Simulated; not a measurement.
# HfO2: the cost of one run

Program: an electronic-structure code. Level of theory: DFT PBE+D3(BJ), scalar-relativistic, plane waves, PAW. These are calculated values, not measurements.

6 further runs of the same task are left out: 6 set aside as unsound or not needed. Runs told in other sessions of the task aren't counted.

## Step 1: The starting structure

It takes space group P-6m2 (No. 187, hexagonal). Conventional cell: a = 3.109 Å, b = 3.109 Å, c = 22.164 Å, α = 90.00°, β = 90.00°, γ = 120.00°. Around Hf (site symmetry 3m) lie 6 O at 2.14 Å. Around O (site symmetry 3m) lie 3 Hf at 2.14 Å.

Structure file:

```
CELL_PARAMETERS angstrom
3.10911 0.00000 0.00000
-1.55455 2.69257 0.00000
0.00000 0.00000 22.16367
ATOMIC_POSITIONS crystal
Hf 0.00000 0.00000 0.25564
O 0.33333 0.66667 0.30824
O 0.33333 0.66667 0.20303
Hf 0.00000 0.00000 0.48357
O 0.33333 0.66667 0.53618
O 0.33333 0.66667 0.43097
```

This is the geometry of the first run shown, built on a cell relaxed beforehand with the same method.

## Step 2: Plan of the line

Atoms count from 1 in the order of the input.

The upper layer of a bilayer is slid along a line and lifted, both layers rigid.

First coordinate, slide of the upper layer along the long diagonal of the hexagonal surface cell, from O6 above O2: 9 values from 0.00 to 4.79 Å, periodic. Second coordinate, distance between the facing planes of atoms: 6 values from 2.20 to 4.00 Å.

Nothing else is relaxed. Energies count from the two layers apart. Points are written as (first, second).

## Step 3: The run at (0.00 Å, 2.72 Å)

A dipole layer in the vacuum cancels the field that periodic copies would set up if the slab's two faces differ.

The input, input.yaml:

```yaml
crystal:
  lattice:
    - [3.1091090363, 0.0, 0.0]
    - [-1.5545545182, 2.6925674086, 0.0]
    - [0.0, 0.0, 22.163667776]
  atoms:
    - { symbol: Hf, position: [0.0, 0.0, 0.2556398608] }
    - { symbol: O, position: [0.3333333333, 0.6666666667, 0.3082447344] }
    - { symbol: O, position: [0.3333333333, 0.6666666667, 0.2030349871] }
    - { symbol: Hf, position: [0.0, 0.0, 0.4835729781] }
    - { symbol: O, position: [0.3333333333, 0.6666666667, 0.5361778518] }
    - { symbol: O, position: [0.3333333333, 0.6666666667, 0.4309681044] }
basis:
  ecutwfc: 420
kpoints:
  mp_grid: { grid: [9, 9, 1] }
hamiltonian:
  xc: pbe
  pseudopotentials: { kind: paw, paw: { folder: soft_1 } }
  dispersion: d3bj
scf:
  occupations: { method: gaussian, width: 0.05 }
output:
  forces: true
  eigenvalues: true
efield:
  axis: 3
  dipole_correction: true
  ramp_width: 0.04
```

Run with:

```
dft run input.yaml --threads 1 --pin off --max-ram 3072MiB --backend cpu --events-out ev --progress --plain --runs-dir out
```

**Question.** How long does this run take on 1 thread of Arm Neoverse V1, shared host, and how much memory does it need?

About 15 s, with a peak of 0.4 GiB.
